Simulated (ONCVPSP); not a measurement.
# An ONCV potential for Cl, from input to tests

Do these settings give a usable potential? It is generated, then checked for transferability, scattering, ghosts and hardness.

The numbers are computed with ONCVPSP 4.0.1 (PBE, scalar-relativistic, spin-unpolarised reference atom).

## (1) Starting point

The settings as typed:

```
element                 : chlorine (Cl, Z = 17)
type                    : optimised norm-conserving Vanderbilt (ONCV)
frozen core             : [Ne]
valence charge          : 7
reference configuration : 3s2 3p5
partial waves           : 3s: rc 1.20 bohr, ncon 3, nbas 7, qcut 5.2 1/bohr, 2 projectors, debl 3.4 Ha; 3p: rc 1.55 bohr, ncon 4, nbas 8, qcut 5.4 1/bohr, 2 projectors, debl 0.8 Ha; d scattering state at 0.03 Ha: rc 1.20 bohr, ncon 4, nbas 9, qcut 9.3 1/bohr, local
local potential         : the d channel
core correction         : not asked for
```

The outer shells as boxes (Hund's rule for the drawing; the calculation is spin-unpolarised):

```
[Ne] core
3s [↑↓]
3p [↑↓][↑↓][↑ ]
```

## (2) Generating the potential

File Cl.dat:

```
# ATOM AND REFERENCE CONFIGURATION
# atsym  z   nc   nv     iexc    psfile
  Cl 17.00    3    2        4      upf
#
#   n    l    f
    1    0    2.00
    2    0    2.00
    2    1    6.00
    3    0    2.00
    3    1    5.00
#
# PSEUDOPOTENTIAL AND OPTIMIZATION
# lmax
    2
#
#   l,   rc,      ep,       ncon, nbas, qcut
    0    1.20    0.00    3    7    5.20
    1    1.55    0.00    4    8    5.40
    2    1.20    0.03    4    9    9.30
#
# LOCAL POTENTIAL
# lloc, lpopt,  rc(5),   dvloc0
    2    5    1.20    0.00
#
# VANDERBILT-KLEINMAN-BYLANDER PROJECTORs
# l, nproj, debl
    0    2    3.40
    1    2    0.80
    2    0    1.40
#
# MODEL CORE CHARGE
# icmod, fcfact, rcfact
    0    0.00    0.00
#
# LOG DERIVATIVE ANALYSIS
# epsh1, epsh2, depsh
   -2.00    5.00    0.02
#
# OUTPUT GRID
# rlmax, drl
    6.00    0.01
#
# TEST CONFIGURATIONS
# ncnf
    4
# nvcnf
#   n    l    f
    2
    3    0    2.00
    3    1    4.00
#
    2
    3    0    2.00
    3    1    3.00
#
    2
    3    0    2.00
    3    1    2.00
#
    2
    3    0    2.00
    3    1    1.00
#
```

The run is started by

```
$ oncvpsp.x < Cl.dat > Cl.out
```

What the program wrote to Cl.out (without the consistency checks and plot data):

```text
ONCVPSP  (Optimized Norm-Conservinng Vanderbilt PSeudopotential)
scalar-relativistic version 4.0.1

#   n    l    f        energy (Ha)
    1    0    2.00    -1.0110868E+02
    2    0    2.00    -9.2864454E+00
    2    1    6.00    -7.0422518E+00
    3    0    2.00    -7.6041725E-01
    3    1    5.00    -3.1586689E-01

Reference configufation results
  iterations    23
  all-electron total energy (Ha)   -4.61433302D+02

Begin loop to  construct optimized pseudo wave functions
and semi-local pseudopoentials for all angular momenta

   Wellstate for l =  0  n =  5
     eigenvalue =   2.6396
     asymptotic potential =   3.1396
     half-point radius =  3.0833

Calculating optimized projector #   1

 for l=   0

    Fraction of norm inside rc  0.302866
    Optimizing pswf for qcut=   5.19 a_B^-1,  ecut=  13.48 Ha
    Residual kinetic energy error=  2.40D-03 Ha

    Energy error per electron        Cutoff
         Ha          eV             Ha
         0.01000     0.27211       10.59
         0.00100     0.02721       21.20
         0.00010     0.00272       81.99
         0.00001     0.00027      129.77

Calculating optimized projector #   2

 for l=   0

    Fraction of norm inside rc  0.076146
    Optimizing pswf for qcut=   5.19 a_B^-1,  ecut=  13.48 Ha
    Residual kinetic energy error=  4.58D-03 Ha

    Energy error per electron        Cutoff
         Ha          eV             Ha
         0.01000     0.27211       11.90
         0.00100     0.02721       26.72
         0.00010     0.00272      124.14
         0.00001     0.00027      224.05

   Wellstate for l =  1  n =  4
     eigenvalue =   0.4841
     asymptotic potential =   0.9841
     half-point radius =  4.6215

Calculating optimized projector #   1

 for l=   1

    Fraction of norm inside rc  0.414520
    Optimizing pswf for qcut=   5.39 a_B^-1,  ecut=  14.52 Ha
    Residual kinetic energy error=  1.50D-04 Ha

    Energy error per electron        Cutoff
         Ha          eV             Ha
         0.01000     0.27211        5.26
         0.00100     0.02721        7.34
         0.00010     0.00272       17.32
         0.00001     0.00027       76.08

Calculating optimized projector #   2

 for l=   1

    Fraction of norm inside rc  0.129975
    Optimizing pswf for qcut=   5.39 a_B^-1,  ecut=  14.52 Ha
    Residual kinetic energy error=  7.98D-05 Ha

    Energy error per electron        Cutoff
         Ha          eV             Ha
         0.01000     0.27211        5.06
         0.00100     0.02721        7.15
         0.00010     0.00272       13.42
         0.00001     0.00027       46.88

   Wellstate for l =  2  n =  3
     eigenvalue =   0.0300
     asymptotic potential =   0.5300
     half-point radius = 61.1790

Calculating optimized projector #   1

 for l=   2

    Fraction of norm inside rc  0.000069
    Optimizing pswf for qcut=   9.30 a_B^-1,  ecut=  43.28 Ha
    Residual kinetic energy error=  4.36D-07 Ha

    Energy error per electron        Cutoff
         Ha          eV             Ha
         0.01000     0.27211        0.01
         0.00100     0.02721        0.27
         0.00010     0.00272        5.83
         0.00001     0.00027       18.32

Construct Vanderbilt / Kleinmman-Bylander projectors

B matrix Hermiticity error, ll=   0
   1   2   -2.2695E-04

  Orthonormal projector coefficients  1.3097E+01  1.7299E+00

B matrix Hermiticity error, ll=   1
   1   2    3.8515E-05

  Orthonormal projector coefficients  6.4068E+00  8.6918E-01

Pseudoatom total energy  -14.924491

Diagnostic tests using Vanderbilt-Kleinman-Bylander pseudopotentials
  1 or more projectors used as specified by nproj input data

   l    rcore       rmatch      e in        delta e   norm test  slope test

   0   1.2020897   1.2385877  -0.7604173   0.0000364   1.0000452   0.9992941
   0   1.2020897   1.2385877   2.6395828   0.0003750   1.0003702   1.0003702

   1   1.5547123   1.6019167  -0.3158669  -0.0000023   1.0000366   1.0000603
   1   1.5547123   1.6019167   0.4841331   0.0000020   1.0001197   1.0001197

   2   1.2020897   1.2385877   0.0300000   0.0000107   1.0000016   1.0000016

 Testing for bound ghosts
   n   l    E NL Schr. Eq   E Basis Diag.   E Cutoff

   1   0       -0.760381       -0.744013    128.91

   2   1       -0.315869       -0.306543    124.66

 Testing for highly-localized positive-energy ghosts
       l    <radius>/rc     E Basis Diag.   E Cutoff

       0        0.415403        5.674732    128.91  WARNING - GHOST(+)

Test configuration 0

   n   l     f        eae           eps        diff
   1   0  2.0000 -101.10868280
   2   0  2.0000   -9.28644538
   2   1  6.0000   -7.04225176
   3   0  2.0000   -0.76041725   -0.76038085    3.64D-05
   3   1  5.0000   -0.31586689   -0.31586919   -2.30D-06

    Total energies and differences
      AE_ref= -4.61433302D+02  AE_tst= -4.61433302D+02  dif=  0.00D+00
      PS_ref= -1.49244913D+01  PS_tst= -1.49244913D+01  dif=  5.33D-15
      PSP excitation error= -5.33D-15

Test configuration 1

   n   l     f        eae           eps        diff
   1   0  2.0000 -101.58997250
   2   0  2.0000   -9.75782389
   2   1  6.0000   -7.51474620
   3   0  2.0000   -1.17943899   -1.17930001    1.39D-04
   3   1  4.0000   -0.71388463   -0.71381787    6.68D-05

    Total energies and differences
      AE_ref= -4.61433302D+02  AE_tst= -4.60923400D+02  dif=  5.10D-01
      PS_ref= -1.49244913D+01  PS_tst= -1.44145604D+01  dif=  5.10D-01
      PSP excitation error= -2.80D-05

Test configuration 2

   n   l     f        eae           eps        diff
   1   0  2.0000 -102.16287788
   2   0  2.0000  -10.31132582
   2   1  6.0000   -8.07035097
   3   0  2.0000   -1.65066312   -1.65006156    6.02D-04
   3   1  3.0000   -1.16439521   -1.16390080    4.94D-04

    Total energies and differences
      AE_ref= -4.61433302D+02  AE_tst= -4.59988241D+02  dif=  1.45D+00
      PS_ref= -1.49244913D+01  PS_tst= -1.34795659D+01  dif=  1.44D+00
      PSP excitation error=  1.36D-04

Test configuration 3

   n   l     f        eae           eps        diff
   1   0  2.0000 -102.81896836
   2   0  2.0000  -10.93703232
   2   1  6.0000   -8.69929363
   3   0  2.0000   -2.16371979   -2.16191382    1.81D-03
   3   1  2.0000   -1.65791535   -1.65621854    1.70D-03

    Total energies and differences
      AE_ref= -4.61433302D+02  AE_tst= -4.58580469D+02  dif=  2.85D+00
      PS_ref= -1.49244913D+01  PS_tst= -1.20727037D+01  dif=  2.85D+00
      PSP excitation error=  1.05D-03

Test configuration 4

   n   l     f        eae           eps        diff
   1   0  2.0000 -103.55345251
   2   0  2.0000  -11.62888412
   2   1  6.0000   -9.39564964
   3   0  2.0000   -2.71129017   -2.70692472    4.37D-03
   3   1  1.0000   -2.18760453   -2.18326939    4.34D-03

    Total energies and differences
      AE_ref= -4.61433302D+02  AE_tst= -4.56660580D+02  dif=  4.77D+00
      PS_ref= -1.49244913D+01  PS_tst= -1.01555423D+01  dif=  4.77D+00
      PSP excitation error=  3.77D-03
```

Run time: 2.8 s. Hardware: 1 thread of Intel Xeon Platinum 8488C, shared host.

Partial waves on a coarse radial grid (AE all-electron, PS pseudo):

```csv
r (bohr),3p AE,3p PS
0.078,-0.1407,0.0065
0.155,-0.2987,0.0254
0.232,-0.3593,0.0556
0.310,-0.3286,0.0967
0.388,-0.2363,0.1468
0.465,-0.1129,0.2038
0.542,0.0224,0.2666
0.620,0.1581,0.3337
0.698,0.2842,0.4018
0.775,0.3950,0.4674
0.852,0.4908,0.5297
0.930,0.5721,0.5878
1.008,0.6381,0.6400
1.085,0.6888,0.6848
1.162,0.7265,0.7215
1.240,0.7528,0.7494
1.318,0.7687,0.7672
1.395,0.7758,0.7754
1.472,0.7755,0.7754
1.550,0.7691,0.7691
1.628,0.7577,0.7576
1.705,0.7424,0.7424
1.782,0.7241,0.7241
1.860,0.7032,0.7031
1.938,0.6804,0.6804
2.015,0.6568,0.6568
```

## (3) The configuration tests of the same run

Energies count from the reference configuration 3s2 3p5; the error is all-electron less pseudo.

| valence configuration | charge | ΔE all-electron (eV) | error AE − PS (meV) |
| --- | --- | --- | --- |
| 3s2 3p4 | +1 | 13.875 | -0.8 |
| 3s2 3p3 | +2 | 39.322 | +3.7 |
| 3s2 3p2 | +3 | 77.630 | +29 |
| 3s2 3p1 | +4 | 129.872 | +103 |

## (4) Does it scatter like the atom?

Taken from the files of the generation run. The phase is arctan(r·R′/R) of the radial function R, unwrapped, with energies in Ha. A pole is an energy at which the radial function vanishes at the test radius. The pseudo phase is shifted by a multiple of π to meet the all-electron one at the reference energy. Levels narrower than the energy grid can be missing from the poles. The last column is the largest difference on the grid between −0.5 and +0.5 Ha.

| channel | radius (bohr) | reference (Ha) | poles AE | poles PS | window around the reference with phases within 0.05 rad (Ha) | largest difference near zero (rad) |
| --- | --- | --- | --- | --- | --- | --- |
| s | 1.22 | -0.76 | 4.69 | 4.59 | the whole range | 0.000 |
| p | 1.57 | -0.32 | 1.84 | 1.83 | below 4.4 | 0.000 |
| d | 1.22 | 0.03 | 4.34 | 4.65 | the whole range | 0.001 |

Phases (rad) along the scan:

```csv
E (Ha),d AE,d PS,p AE,p PS
-1.98,0.946,0.948,0.876,0.876
-1.62,0.866,0.868,0.679,0.678
-1.26,0.759,0.761,0.343,0.342
-0.90,0.614,0.616,-0.168,-0.168
-0.54,0.414,0.415,-0.678,-0.678
-0.18,0.148,0.148,-1.014,-1.014
0.18,-0.173,-0.173,-1.213,-1.213
0.54,-0.494,-0.493,-1.339,-1.339
0.90,-0.763,-0.759,-1.425,-1.425
1.26,-0.965,-0.960,-1.490,-1.490
1.62,-1.113,-1.106,-1.543,-1.543
1.98,-1.223,-1.214,-1.588,-1.589
2.34,-1.307,-1.296,-1.631,-1.631
2.70,-1.373,-1.361,-1.672,-1.674
3.06,-1.428,-1.413,-1.717,-1.720
3.42,-1.474,-1.457,-1.768,-1.775
3.78,-1.515,-1.495,-1.831,-1.845
4.14,-1.551,-1.528,-1.917,-1.946
4.50,-1.585,-1.559,-2.047,-2.114
4.86,-1.619,-1.587,-2.268,-2.442
```

## (5) Plane-wave cutoff and ghosts

Read off the output, the cutoffs (Ha) at which the residual kinetic energy of the hardest occupied pseudo-wave falls to 1 and 0.1 mHa per electron: 21 Ha and 82 Ha.

The program's own ghost test: no bound ghost flagged; GHOST(+) flagged for s at 154.4 eV.

Cutoff (Ha) at which the first wave of each channel reaches a given error (Ha per electron):

```csv
error,s,p,d
1.0e-02,10.6,5.3,0.0
3.2e-03,13.1,6.3,0.1
1.0e-03,21.2,7.3,0.3
3.2e-04,46.5,9.8,1.9
1.0e-04,82.0,17.3,5.8
3.2e-05,94.6,48.3,11.5
1.0e-05,129.8,76.1,18.3
```

## (6) Outcome

| quantity | value |
| --- | --- |
| cutoffs for 1 and 0.1 mHa per electron, occupied waves | 21 Ha and 82 Ha |
| bound ghosts | none found |
| GHOST(+) flags | s at 154 eV |
| largest test error (AE − PS) | +103 meV, for 3s2 3p1 |
| largest phase difference near zero energy, channels read | 0.001 rad |

What this shows: By total energies transferability is fair for so large an energy: the largest error is 103 meV on 129.9 eV, for 3s2 3p1. That test lies far up in energy; among those under 40 eV, nearer to bonding, the largest error is 3.7 meV. It counts as of middling hardness, with 21 Ha needed at the looser tolerance. The tighter tolerance needs 82 Ha, and converged work needs a cutoff nearer that. At the looser tolerance the 3s wave is the slowest; 3p needs 7 Ha. No bound ghost shows below the valence levels. Near zero energy the phases of the channels with partial waves agree within 0.001 rad. The program also flags highly localised states, GHOST(+) (s).
